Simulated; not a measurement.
# C2H3AuOS (Au(CO)(SMe)): the cost of one run

Computed with an electronic-structure code, Gaussian basis. Level: the settings change from run to run.

### 1 The geometry

The geometry comes from an earlier relaxation with PBE-D4/def2-SVP; it is a stationary point, not always the lowest conformer. Au takes a core potential in def2 sets; no spin-orbit term is included.

8 atoms, charge 0, spin multiplicity 1.

Atoms are counted from 1 here; the program's logs count them from 0.

Bond lengths: Au1–C2 1.929 Å, Au1–S4 2.288 Å, C2–O3 1.152 Å, S4–C5 1.842 Å, C5–H6 1.106 Å, C5–H7 1.107 Å, C5–H8 1.106 Å. Angles: C2–Au1–S4 178.7°, Au1–C2–O3 177.8°, Au1–S4–C5 104.3°, S4–C5–H6 111.9°, S4–C5–H7 106.1°, S4–C5–H8 111.9°, H6–C5–H7 108.6°, H6–C5–H8 109.7°, H7–C5–H8 108.6°.

### 2 PBE0/def2-TZVP

This run has charge +1, multiplicity 2, restricted open-shell orbitals, D3(BJ) dispersion.

in.yaml reads:

```yaml
crystal:
  periodic: [false, false, false]
  atoms:
    - {symbol: Au, position_ang: [0.467491, -0.914160, 1.068521]}
    - {symbol: C, position_ang: [0.411831, -1.013839, 2.994198]}
    - {symbol: O, position_ang: [0.355802, -1.035136, 4.144221]}
    - {symbol: S, position_ang: [0.559284, -0.842492, -1.216707]}
    - {symbol: C, position_ang: [-0.317680, 0.716401, -1.657658]}
    - {symbol: H, position_ang: [-1.373689, 0.702359, -1.327983]}
    - {symbol: H, position_ang: [-0.293623, 0.780053, -2.762780]}
    - {symbol: H, position_ang: [0.190583, 1.606814, -1.241821]}
basis:
  gaussian: {orbitals: def2-TZVP}
total_charge: 1
magnetization: {spin_polarized: false, initial_magnetization: 1}
hamiltonian: {xc: {name: PBE0}, dispersion: d3bj}
output: {forces: true}
```

Launch:

```console
$ dft run in.yaml --threads 2 --pin off --events-out ev --progress --plain --max-ram 4352MiB
```

What time and memory should one allow on 2 threads of AMD EPYC 7R43, shared host?

About 12 s, with a peak of 0.71 GiB.
